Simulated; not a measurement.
# ZrH3: one candidate structure

Where does ZrH3 go from the start given, BCl3 type (P6_3/m, No. 176)?

Method: DFT PBE, scalar-relativistic, plane waves, PAW.

## 1. The structure to begin with

The structure is hexagonal, space group P6_3/m (No. 176). The conventional cell has a = 4.182 Å, b = 4.182 Å, c = 4.506 Å, α = 90.00°, β = 90.00°, γ = 120.00°. Zr (site symmetry -6) has 3 H at 1.21 Å as nearest neighbours. H (site symmetry m) has 1 Zr at 1.21 Å as nearest neighbours.

As a file:

```
CELL_PARAMETERS angstrom
4.18242 0.00000 0.00000
-2.09121 3.62209 0.00000
0.00000 0.00000 4.50574
ATOMIC_POSITIONS crystal
Zr 0.33333 0.66667 0.25000
Zr 0.66667 0.33333 0.75000
H 0.04550 0.37630 0.25000
H 0.66920 0.04550 0.75000
H 0.62370 0.66920 0.25000
H 0.95450 0.62370 0.75000
H 0.33080 0.95450 0.25000
H 0.37630 0.33080 0.75000
```

## 2. A first look at the start

input.yaml reads:

```yaml
crystal:
  lattice:
    - [4.1824237868, 0.0, 0.0]
    - [-2.0912118934, 3.6220852488, 0.0]
    - [0.0, 0.0, 4.5057375815]
  atoms:
    - { symbol: Zr, position: [0.3333333333, 0.6666666667, 0.25] }
    - { symbol: Zr, position: [0.6666666667, 0.3333333333, 0.75] }
    - { symbol: H, position: [0.0455, 0.3763, 0.25] }
    - { symbol: H, position: [0.6692, 0.0455, 0.75] }
    - { symbol: H, position: [0.6237, 0.6692, 0.25] }
    - { symbol: H, position: [0.9545, 0.6237, 0.75] }
    - { symbol: H, position: [0.3308, 0.9545, 0.25] }
    - { symbol: H, position: [0.3763, 0.3308, 0.75] }
basis:
  ecutwfc: 420
kpoints:
  mp_grid: { grid: [6, 6, 4] }
hamiltonian:
  xc: pbe
scf:
  occupations: { method: gaussian, width: 0.1 }
  lower_state_search: "off"
output:
  forces: true
  stress: true
  eigenvalues: true
```

Launch:

```bash
dft run input.yaml --threads 1 --pin off --max-ram 2560MiB --backend cpu --events-out ev --progress --plain --runs-dir out
```

What it wrote (excerpt; [...] marks lines left out):

```text
Warning: RAYON_NUM_THREADS=1 ignored (pool sized by the plan → 1); use --threads N
[...]
Pseudopotentials: kind: paw
Pseudopotential: Zr, paw, valence charge 12, recommended cutoff 420 eV (normal), Zr.paw
Pseudopotential: H, paw, valence charge 1, recommended cutoff 420 eV (normal), H.paw
Functional definition: PBE
[...]
Crystal: 8 atoms, lattice volume = 68.258 Å³
Basis set: ecut = 420 eV, 1305 PW (Γ), exchange–correlation on 60×60×64 points (8 copies of the dense FFT grid, shifted against one another)
Bands: 23, of which v1, the nominal top of the filled ones, is band 15 counted from 1 (14 counted from 0)
Symmetry: 12 space group operations
Space group: P63/m (ITA 176), of the structure as read, at distance tolerance 4.1e-5 Å
[...]
Fermi energy:    9.501130 eV
[...]
--- Forces (eV/Å), atoms counted from 1 ---
  atom   1  Zr    -0.00000000     0.00000000    -0.00000000
  atom   2  Zr     0.00000000     0.00000000     0.00000000
  atom   3  H    -10.89226678   -18.08975690     0.00000000
  atom   4  H     10.22005564   -18.47785819    -0.00000000
  atom   5  H     21.11232242    -0.38810128    -0.00000000
  atom   6  H     10.89226678    18.08975690    -0.00000000
  atom   7  H    -10.22005564    18.47785819     0.00000000
  atom   8  H    -21.11232242     0.38810128     0.00000000
[...]
--- Stress (GPa, compression-positive) ---
      174.163082      -0.000000      -0.000000
        0.000000     174.163082       0.000000
       -0.000000       0.000000     -13.156363
  P = ⅓ Tr σ = 111.7233 GPa (1117.233 kbar)
--- Band table (eV; the first three rows and the last of 24) ---
[... band rows left out ...]
[...]
```

Wall time 3.6 s (1 thread of Intel Xeon Platinum 8259CL at 2.50GHz (Skylake/Cascade Lake), shared host); peak memory 0.4 GiB.

From the probe: pressure 111.7 GPa, largest force 21.12 eV/Å, gap on this mesh none (metal). With stress or forces this large, a rough relaxation on a coarse mesh goes ahead of the careful one.

## 3. Coarse relaxation

input.yaml, as its differences from that of step 2:

```diff
@@ -27 +27,6 @@
   eigenvalues: true
+relax:
+  adjacent_minimum: "off"
+  f_tol: 0.04
+  max_steps: 70
+  cell: { stress_tol: 0.4 }
```

Launch:

```bash
dft run input.yaml --threads 1 --pin off --max-ram 2560MiB --backend cpu --events-out ev --progress --plain --runs-dir out
```

What it wrote:

```text
Warning: RAYON_NUM_THREADS=1 ignored (pool sized by the plan → 1); use --threads N
Engine: dft, x86_64-unknown-linux-gnu
Pseudopotentials: kind: paw
Pseudopotential: Zr, paw, valence charge 12, recommended cutoff 420 eV (normal), Zr.paw
Pseudopotential: H, paw, valence charge 1, recommended cutoff 420 eV (normal), H.paw
Functional definition: PBE
  parameter kappa = 0.804
  parameter beta = 0.06672455060314922
  exchange = pbe_x(kappa = kappa, mu = beta*pi^2/3)
  correlation = pbe_c(beta = beta)
Crystal: 8 atoms, lattice volume = 68.258 Å³
Basis set: ecut = 420 eV, 1305 PW (Γ), exchange–correlation on 60×60×64 points (8 copies of the dense FFT grid, shifted against one another)
Bands: 23, of which v1, the nominal top of the filled ones, is band 15 counted from 1 (14 counted from 0)
Symmetry: 12 space group operations
Space group: P63/m (ITA 176), of the structure as read, at distance tolerance 4.1e-5 Å
k-points: 24 of 144
Non-local potential: Zr, projectors of the file, l = 0: 3, l = 1: 2, l = 2: 2, l = 3: 2
Non-local potential: H, projectors of the file, l = 0: 2, l = 1: 1
PAW form: soft (Blöchl's): semilocal exchange-correlation on the pseudo side does not see the compensation charge
PAW one-centre angular grid: Zr, 590 points (default); XC on 64 Gauss nodes
PAW one-centre angular grid: H, 110 points (default); XC on 64 Gauss nodes
Initial density: superposition of atomic densities (neutral atoms: chi_scale 0, normalization atom), corrected by the library's trained network
Initial wavefunctions: pseudopotential atomic-orbital guess
Functional: x = pbe(κ = 0.804, μ = 0.2195149727645171), c = pbe(β = 0.06672455060314922)
SCF iter   1: F=—  HF=-8431.262296 eV  |F-HF|=—  |Δ(HF+E_count)|=         —  Δρ=2.59e-2  dr2=3.15e-1  ethr=1.77e-3  ⟨swp⟩=6.1  Hψ=2776  notcnv=0  defer=1
preconditioner: auto → Kerker (q_TF=auto, 2.379 Å⁻¹)  [metal: Δε(μ)=0.025 eV  Ē_g=6.895 eV  σ=0.100 eV  W_gap=0.14  n_scr=20 (ndim 8)  ℏωp=16.8 eV  f_vac=0.000  D(μ)=5.15/eV (n_scr^D=58)]
SCF iter   2: F=—  HF=-8431.244140 eV  |F-HF|=—  |Δ(HF+E_count)|=   1.82e-2  Δρ=1.52e-2  dr2=1.20e-1  ethr=1.05e-3  ⟨swp⟩=1.2  Hψ=748  notcnv=0  defer=15
SCF iter   3: F=—  HF=-8431.241677 eV  |F-HF|=—  |Δ(HF+E_count)|=   2.46e-3  Δρ=2.22e-3  dr2=2.76e-3  ethr=3.99e-4  ⟨swp⟩=2.2  Hψ=841  notcnv=0  defer=19
SCF iter   4: F=—  HF=-8431.242914 eV  |F-HF|=—  |Δ(HF+E_count)|=   1.24e-3  Δρ=4.37e-4  dr2=1.15e-4  ethr=9.20e-6  ⟨swp⟩=2.0  Hψ=677  notcnv=0  defer=19
SCF iter   5: F=—  HF=-8431.242990 eV  |F-HF|=—  |Δ(HF+E_count)|=   7.66e-5  Δρ=1.33e-4  dr2=1.37e-5  ethr=3.84e-7  ⟨swp⟩=2.8  Hψ=889  notcnv=0  defer=19
SCF iter   6: F=—  HF=-8431.242993 eV  |F-HF|=—  |Δ(HF+E_count)|=   2.72e-6  Δρ=3.53e-5  dr2=1.53e-6  ethr=4.58e-8  ⟨swp⟩=2.0  Hψ=672  notcnv=0  defer=20
SCF iter   7: F=—  HF=-8431.242994 eV  |F-HF|=—  |Δ(HF+E_count)|=   3.64e-7  Δρ=9.72e-6  dr2=1.05e-7  ethr=5.10e-9  ⟨swp⟩=2.0  Hψ=676  notcnv=0  defer=20
SCF iter   8: F=-8431.242994 eV  HF=-8431.242994 eV  |F-HF|=2.56e-9  |Δ(HF+E_count)|=   2.50e-8  Δρ=2.45e-6  dr2=5.12e-9  ethr=3.33e-10  ⟨swp⟩=9.4  Hψ=2180  notcnv=0
SCF 1 converged in 8 iterations: F = -8431.242994 eV  dr2 = 5.12e-9
relax step   1: F+E_penalty+E_count = -8431.24299355 eV  Δ(F+E_penalty+E_count) = +0.000e0 eV  max|allowed force component| = 2.111e1 eV/Å  Δτ_max = 0.0000 Å  P = +111.723 GPa  Ω = 68.258 Å³  (8 SCF iters, dr2 threshold 1.00e-7 eV, accepted)
Crystal: 8 atoms, lattice volume = 72.127 Å³
Basis set: ecut = 420 eV, 1437 PW (Γ), exchange–correlation on 60×60×64 points (8 copies of the dense FFT grid, shifted against one another)
Initial density: handed on by an earlier stage of this run
Initial wavefunctions: those handed on with the density
SCF iter   1: F=—  HF=-8452.777915 eV  |F-HF|=—  |Δ(HF+E_count)|=         —  Δρ=6.98e-2  dr2=2.73e0  ethr=3.10e-3  ⟨swp⟩=5.5  Hψ=2617  notcnv=0
preconditioner: auto → Kerker (q_TF=auto, 2.357 Å⁻¹)  [metal: Δε(μ)=0.024 eV  Ē_g=6.952 eV  σ=0.100 eV  W_gap=0.13  n_scr=20 (ndim 8)  ℏωp=16.4 eV  f_vac=0.000  D(μ)=5.39/eV (n_scr^D=70)]
SCF iter   2: F=—  HF=-8452.250288 eV  |F-HF|=—  |Δ(HF+E_count)|=   5.28e-1  Δρ=3.87e-2  dr2=9.14e-1  ethr=3.10e-3  ⟨swp⟩=2.2  Hψ=927  notcnv=0  defer=47
SCF iter   3: F=—  HF=-8451.979388 eV  |F-HF|=—  |Δ(HF+E_count)|=   2.71e-1  Δρ=3.71e-3  dr2=8.68e-3  ethr=3.05e-3  ⟨swp⟩=2.1  Hψ=824  notcnv=0  defer=47
SCF iter   4: F=—  HF=-8451.982646 eV  |F-HF|=—  |Δ(HF+E_count)|=   3.26e-3  Δρ=9.01e-4  dr2=7.74e-4  ethr=2.89e-5  ⟨swp⟩=2.7  Hψ=930  notcnv=0  defer=47
SCF iter   5: F=—  HF=-8451.982909 eV  |F-HF|=—  |Δ(HF+E_count)|=   2.63e-4  Δρ=2.47e-4  dr2=6.91e-5  ethr=2.58e-6  ⟨swp⟩=2.2  Hψ=692  notcnv=0  defer=47
SCF iter   6: F=—  HF=-8451.982943 eV  |F-HF|=—  |Δ(HF+E_count)|=   3.34e-5  Δρ=7.59e-5  dr2=7.49e-6  ethr=2.30e-7  ⟨swp⟩=2.0  Hψ=672  notcnv=0  defer=47
SCF iter   7: F=-8451.982945 eV  HF=-8451.982945 eV  |F-HF|=9.08e-8  |Δ(HF+E_count)|=   2.52e-6  Δρ=2.02e-5  dr2=3.48e-7  ethr=2.67e-9  ⟨swp⟩=8.3  Hψ=2780  notcnv=0
SCF 2 converged in 7 iterations: F = -8451.982945 eV  dr2 = 3.48e-7
relax step   2: F+E_penalty+E_count = -8451.98294540 eV  Δ(F+E_penalty+E_count) = -2.074e1 eV  max|allowed force component| = 8.994e0 eV/Å  Δτ_max = 0.1948 Å  P = +46.671 GPa  Ω = 72.127 Å³  energy of the carried Pulay correction = -1.058e-2 eV  (7 SCF iters, dr2 threshold 8.00e-7 eV, accepted)
Crystal: 8 atoms, lattice volume = 73.868 Å³
iter 1 solved again at ethr=2.50e-3 eV; its pass at ethr=3.10e-3 eV (dr2=7.49e-1 eV) is discarded
SCF iter   1: F=—  HF=-8459.760522 eV  |F-HF|=—  |Δ(HF+E_count)|=         —  Δρ=3.66e-2  dr2=7.50e-1  ethr=2.50e-3  ⟨swp⟩=1.0  Hψ=3303  notcnv=0
preconditioner: auto → Resta (q_TF=auto, 2.348 Å⁻¹)  ε∞=6.4  [insulator: Δε(μ)=0.112 eV  Ē_g=6.926 eV  σ=0.100 eV  W_gap=0.56  n_scr=20 (ndim 8)  ℏωp=16.2 eV  f_vac=0.000  D(μ)=3.13/eV (n_scr^D=20)  ε∞_Penn≈6.4]
SCF iter   2: F=—  HF=-8459.602017 eV  |F-HF|=—  |Δ(HF+E_count)|=   1.59e-1  Δρ=1.97e-2  dr2=2.24e-1  ethr=2.50e-3  ⟨swp⟩=2.0  Hψ=699  notcnv=0
preconditioner: auto → Kerker (q_TF=auto, 2.348 Å⁻¹)  [metal: Δε(μ)=0.073 eV  Ē_g=6.900 eV  σ=0.100 eV  W_gap=0.39  n_scr=20 (ndim 8)  ℏωp=16.2 eV  f_vac=0.000  D(μ)=3.60/eV (n_scr^D=26)]
SCF iter   3: F=—  HF=-8459.538083 eV  |F-HF|=—  |Δ(HF+E_count)|=   6.39e-2  Δρ=1.52e-3  dr2=9.93e-4  ethr=7.48e-4  ⟨swp⟩=2.0  Hψ=896  notcnv=0
SCF iter   4: F=—  HF=-8459.538662 eV  |F-HF|=—  |Δ(HF+E_count)|=   5.80e-4  Δρ=2.77e-4  dr2=4.19e-5  ethr=3.31e-6  ⟨swp⟩=2.7  Hψ=968  notcnv=0
SCF iter   5: F=—  HF=-8459.538697 eV  |F-HF|=—  |Δ(HF+E_count)|=   3.50e-5  Δρ=5.48e-5  dr2=1.96e-6  ethr=1.40e-7  ⟨swp⟩=2.0  Hψ=734  notcnv=0
SCF iter   6: F=-8459.538700 eV  HF=-8459.538700 eV  |F-HF|=1.38e-7  |Δ(HF+E_count)|=   2.47e-6  Δρ=1.35e-5  dr2=2.10e-7  ethr=2.67e-9  ⟨swp⟩=5.4  Hψ=2228  notcnv=0
SCF 3 converged in 6 iterations: F = -8459.538700 eV  dr2 = 2.10e-7
relax step   3: F+E_penalty+E_count = -8459.53870009 eV  Δ(F+E_penalty+E_count) = -7.556e0 eV  max|allowed force component| = 4.331e0 eV/Å  Δτ_max = 0.1314 Å  P = +18.445 GPa  Ω = 73.868 Å³  energy of the carried Pulay correction = -1.515e-2 eV  (6 SCF iters, dr2 threshold 8.00e-7 eV, accepted)
[... from here on, the SCF cycles and remarks between the steps are left out ...]
relax step   4: F+E_penalty+E_count = -8462.79205191 eV  Δ(F+E_penalty+E_count) = -3.253e0 eV  max|allowed force component| = 2.197e0 eV/Å  Δτ_max = 0.1057 Å  P = +6.332 GPa  Ω = 72.641 Å³  energy of the carried Pulay correction = -1.194e-2 eV  (6 SCF iters, dr2 threshold 8.00e-7 eV, accepted)
relax step   5: F+E_penalty+E_count = -8464.34812055 eV  Δ(F+E_penalty+E_count) = -1.556e0 eV  max|allowed force component| = 1.124e0 eV/Å  Δτ_max = 0.0731 Å  P = +2.235 GPa  Ω = 70.597 Å³  energy of the carried Pulay correction = -6.467e-3 eV  (6 SCF iters, dr2 threshold 8.00e-7 eV, accepted)
relax step   6: F+E_penalty+E_count = -8465.10932339 eV  Δ(F+E_penalty+E_count) = -7.612e-1 eV  max|allowed force component| = 4.014e-1 eV/Å  Δτ_max = 0.0512 Å  P = +2.704 GPa  Ω = 68.576 Å³  energy of the carried Pulay correction = -8.926e-4 eV  (6 SCF iters, dr2 threshold 8.00e-7 eV, accepted)
relax step   7: F+E_penalty+E_count = -8465.48412979 eV  Δ(F+E_penalty+E_count) = -3.748e-1 eV  max|allowed force component| = 2.501e-1 eV/Å  Δτ_max = 0.0344 Å  P = +0.368 GPa  Ω = 71.067 Å³  energy of the carried Pulay correction = -7.740e-3 eV  (6 SCF iters, dr2 threshold 8.00e-7 eV, accepted)
relax step   8: F+E_penalty+E_count = -8465.73412112 eV  Δ(F+E_penalty+E_count) = -2.500e-1 eV  max|allowed force component| = 2.818e-2 eV/Å  Δτ_max = 0.0047 Å  P = +3.640 GPa  Ω = 70.094 Å³  energy of the carried Pulay correction = -5.094e-3 eV  (6 SCF iters, dr2 threshold 8.00e-7 eV, accepted)
relax step   9: F+E_penalty+E_count = -8465.71651224 eV  Δ(F+E_penalty+E_count) = +1.761e-2 eV  max|allowed force component| = 2.459e-1 eV/Å  Δτ_max = 0.0787 Å  P = -2.160 GPa  Ω = 75.725 Å³  energy of the carried Pulay correction = -1.991e-2 eV  (6 SCF iters, dr2 threshold 8.00e-7 eV, rejected (line search))
relax step  10: F+E_penalty+E_count = -8465.77206015 eV  Δ(F+E_penalty+E_count) = -3.794e-2 eV  max|allowed force component| = 3.024e-2 eV/Å  Δτ_max = 0.0482 Å  P = +0.232 GPa  Ω = 73.476 Å³  energy of the carried Pulay correction = -1.413e-2 eV  (7 SCF iters, accepted)
relax step  11: F+E_penalty+E_count = -8465.77270076 eV  Δ(F+E_penalty+E_count) = -6.406e-4 eV  max|allowed force component| = 6.499e-3 eV/Å  Δτ_max = 0.0076 Å  P = -0.103 GPa  Ω = 73.916 Å³  energy of the carried Pulay correction = -1.528e-2 eV  (4 SCF iters, dr2 threshold 7.53e-7 eV, accepted)
relax step  12: F+E_penalty+E_count = -8465.90312580 eV  Δ(F+E_penalty+E_count) = -1.304e-1 eV  max|allowed force component| = 2.490e-2 eV/Å  Δτ_max = 0.0000 Å  P = +0.841 GPa  Ω = 73.916 Å³  stress off target by 1.35e0 GPa  SCF on the basis re-selected at this cell (its energy is not comparable with the rows above)  (5 SCF iters)
relax step  13: F+E_penalty+E_count = -8465.91048608 eV  Δ(F+E_penalty+E_count) = -7.360e-3 eV  max|allowed force component| = 5.455e-3 eV/Å  Δτ_max = 0.0179 Å  P = +0.113 GPa  Ω = 75.123 Å³  energy of the carried Pulay correction = -1.303e-3 eV  (5 SCF iters, dr2 threshold 8.00e-7 eV, accepted)
iter 1 solved again at ethr=9.86e-9 eV; its pass at ethr=3.10e-3 eV (dr2=2.96e-6 eV) is discarded
SCF iter   1: F=—  HF=-8465.911701 eV  |F-HF|=—  |Δ(HF+E_count)|=         —  Δρ=1.40e-4  dr2=6.33e-7  ethr=9.86e-9  ⟨swp⟩=4.0  Hψ=4241  notcnv=0
preconditioner: auto → LDOS  [insulator: Δε(μ)=0.168 eV  Ē_g=7.598 eV  σ=0.100 eV  W_gap=0.76  n_scr=8 (ndim 8)  ℏωp=16.0 eV  f_vac=0.044  D(μ)=1.83/eV (n_scr^D=8)  ε∞_Penn≈5.5  β→1.0]
SCF iter   2: F=—  HF=-8465.911911 eV  |F-HF|=—  |Δ(HF+E_count)|=   2.10e-4  Δρ=6.24e-6  dr2=2.00e-8  ethr=2.11e-9  ⟨swp⟩=2.0  Hψ=723  notcnv=0
SCF iter   3: F=-8465.911911 eV  HF=-8465.911911 eV  |F-HF|=1.44e-9  |Δ(HF+E_count)|=   5.65e-9  Δρ=1.69e-6  dr2=3.37e-9  ethr=1.71e-11  ⟨swp⟩=6.6  Hψ=2346  notcnv=0
SCF 14 converged in 3 iterations: F = -8465.911911 eV  dr2 = 3.37e-9
relax step  14: F+E_penalty+E_count = -8465.91191104 eV  Δ(F+E_penalty+E_count) = -1.425e-3 eV  max|allowed force component| = 5.416e-3 eV/Å  Δτ_max = 0.0000 Å  P = +0.109 GPa  Ω = 75.123 Å³  stress off target by 2.24e-1 GPa  SCF on the basis re-selected at this cell (its energy is not comparable with the rows above)  (3 SCF iters)
basis re-selected at this cell: Δ(F+E_penalty+E_count) = -1.425e-3 eV, ΔP = -0.004 GPa vs the last step (what re-selecting the basis moved, of the pressure what is left beyond the Pulay correction that the steps carried, after the strain that the cell walked since its last selection, with what the two solves' SCF thresholds leave and, on support functions, any second-order correction that the steps lacked; it is no measure of the basis error at this ecutwfc). This SCF's stress stands 2.24e-1 GPa from its target on what of the cell is left free (relax.cell.stress_tol is 4.00e-1 GPa) and its largest allowed force component is 5.42e-3 eV/Å (relax.f_tol is 4.00e-2 eV/Å): within both
SCF converged after 3 iterations
Free energy (F): -8465.911911 eV
Harris-Foulkes:  -8465.911911 eV  (|F-HF|=1.44e-9)
Internal energy: -8465.902743 eV  (E = F + TS)
E sigma→0 (E₀):  -8465.907327 eV
Entropy (-TS):   -0.009168 eV (-1.146 meV/atom)
Fermi energy:    9.136408 eV
--- Per-component energies (eV) ---
  E_band       = -320.721011
  E_kinetic    = 750.942471
  E_local      = -1875.909223  (includes V_loc(G=0)·N_el)
  E_nonlocal   = 165.969364
  E_hartree    = 628.395954
  E_xc         = -379.716399
  E_vxc        = -454.926775  (∫ρ·V_xc dr)
  E_paw        = -5910.407177  (= ΣΔE_a)
  E_vpaw       = -163.584103  (= ΣTr[D̂ρ^β])
  E_aug_tail   = -0.007225  (compensation charges beyond the density's cutoff)
  E_ewald      = -1845.170507
  E_smearing   = -0.009168  (= −TS)
  E_closure    = 0.000000  (closes the sum)
  Σ components = -8465.911911   (vs F -8465.911911, Δ=0.00e0)
--- Forces (eV/Å), atoms counted from 1 ---
  atom   1  Zr    -0.00000000    -0.00000000     0.00000000
  atom   2  Zr     0.00000000     0.00000000    -0.00000000
  atom   3  H      0.00406267     0.00379515     0.00000000
  atom   4  H     -0.00125536     0.00541595    -0.00000000
  atom   5  H     -0.00531803     0.00162080    -0.00000000
  atom   6  H     -0.00406267    -0.00379515    -0.00000000
  atom   7  H      0.00125536    -0.00541595     0.00000000
  atom   8  H      0.00531803    -0.00162080     0.00000000
  max |Σ_I F_I| component: 8.67e-18 eV/Å
--- Stress (GPa, compression-positive) ---
        0.223955       0.000000      -0.000000
       -0.000000       0.223955       0.000000
       -0.000000       0.000000      -0.119689
  P = ⅓ Tr σ = 0.1094 GPa (1.094 kbar)
--- Band table (eV; the first three rows and the last of 24) ---
  k-point 0: bands = ["-40.3816", "-40.3071", "-18.6355", "-18.6355", "-18.2995", "-18.2995", "-18.1386", "-18.0130", "-0.2167", "3.3564", "4.5100", "4.5100", "4.7732", "4.7732", "8.3559", "10.3488", "10.3488", "11.7363", "11.7363", "12.0841", "12.0841", "14.2431", "14.3936"]
  k-point 1: bands = ["-40.3418", "-40.2889", "-18.5438", "-18.5438", "-18.4530", "-18.3687", "-18.3043", "-18.3043", "0.9599", "4.1041", "4.1041", "4.1858", "4.1858", "4.2013", "9.9147", "9.9707", "9.9707", "11.2974", "11.2974", "13.2542", "13.2542", "13.7697", "14.6701"]
  k-point 2: bands = ["-40.2861", "-40.2861", "-18.7277", "-18.7277", "-18.3802", "-18.3802", "-18.3802", "-18.3802", "3.3805", "3.3805", "3.6399", "3.6399", "3.6399", "3.6399", "11.1018", "11.1018", "11.1018", "11.1018", "13.1729", "13.1729", "13.1729", "13.1729", "13.4707"]
  k-point 23: bands = ["-40.2860", "-40.2860", "-18.7957", "-18.7957", "-18.3835", "-18.3835", "-18.3102", "-18.3102", "3.3406", "3.3406", "3.7013", "3.7013", "4.3627", "4.3627", "9.0108", "9.0108", "10.6732", "10.6732", "11.4455", "11.4455", "14.6926", "14.6926", "14.8035"]
--- Relaxed structure (12 steps of the walk, 11 accepted, 2 SCFs on fresh bases) ---
  F+E_penalty+E_count = -8465.91191104 eV   max|allowed force component| = 5.416e-3 eV/Å   (the final SCF, on the basis selected at the relaxed cell)
  cell:  # Å, volume = 75.1231 Å³
    - [5.231388309704748, 4.406248452281187e-18, 7.078227608003821e-18]
    - [-2.615694154852374, 4.530515173265247, -3.539113804001919e-18]
    - [7.625395648398347e-18, -1.1182991968112495e-32, 3.1696346080194435]
  atoms:
    - { symbol: Zr, position: [0.33333333333333337, 0.6666666666666669, 0.25] }
    - { symbol: Zr, position: [0.6666666666666667, 0.33333333333333337, 0.75] }
    - { symbol: H, position: [-0.09036218408442837, 0.31304793143690285, 0.25] }
    - { symbol: H, position: [0.5965898844786688, -0.09036218408442842, 0.75] }
    - { symbol: H, position: [0.6869520685630972, 0.5965898844786689, 0.25] }
    - { symbol: H, position: [1.0903621840844286, 0.6869520685630974, 0.75] }
    - { symbol: H, position: [0.40341011552133116, 1.0903621840844284, 0.25] }
    - { symbol: H, position: [0.3130479314369028, 0.40341011552133127, 0.75] }
```

It took 43 s on 1 thread of Intel Xeon Platinum 8259CL at 2.50GHz (Skylake/Cascade Lake), shared host; peak memory 0.42 GiB.

The steps of the relaxation:

| step | E - E(step 1) (eV/cell) | largest force component (eV/Å) | pressure (GPa) | volume (Å³) |
| --- | --- | --- | --- | --- |
| 1 | 0.0000 | 21.1123 | 111.72 | 68.26 |
| 2 | -20.7400 | 8.9941 | 46.67 | 72.13 |
| 3 | -28.2957 | 4.3307 | 18.44 | 73.87 |
| 4 | -31.5491 | 2.1971 | 6.33 | 72.64 |
| 5 | -33.1051 | 1.1240 | 2.24 | 70.60 |
| 6 | -33.8663 | 0.4014 | 2.70 | 68.58 |
| 7 | -34.2411 | 0.2501 | 0.37 | 71.07 |
| 8 | -34.4911 | 0.0282 | 3.64 | 70.09 |
| 9 | -34.4735 | 0.2459 | -2.16 | 75.73 |
| 10 | -34.5291 | 0.0302 | 0.23 | 73.48 |
| 11 | -34.5297 | 0.0065 | -0.10 | 73.92 |
| 12 | -34.6601 | 0.0249 | 0.84 | 73.92 |
| 13 | -34.6675 | 0.0055 | 0.11 | 75.12 |
| 14 | -34.6689 | 0.0054 | 0.11 | 75.12 |

Step 1 is the start. Steps 12, 14 each repeat the geometry before them on a plane-wave basis chosen anew, so the energy can jump there without any move. Step 9 was tried and not accepted.

|  | before | after | change |
| --- | --- | --- | --- |
| a (Å) | 4.182 | 5.231 | +25.1 % |
| b (Å) | 4.182 | 5.231 | +25.1 % |
| c (Å) | 4.506 | 3.170 | -29.7 % |
| volume (Å³/atom) | 8.53 | 9.39 | +10.1 % |
| shortest distance (Å) | 1.209 | 2.058 | +70.2 % |
| space group (0.01 Å) | P6_3/m | P6_3/m | same |

Forces and stress were held to the start's 12 operations: a distortion of lower symmetry was not tested.

(Part 1 of 4 ends here.)
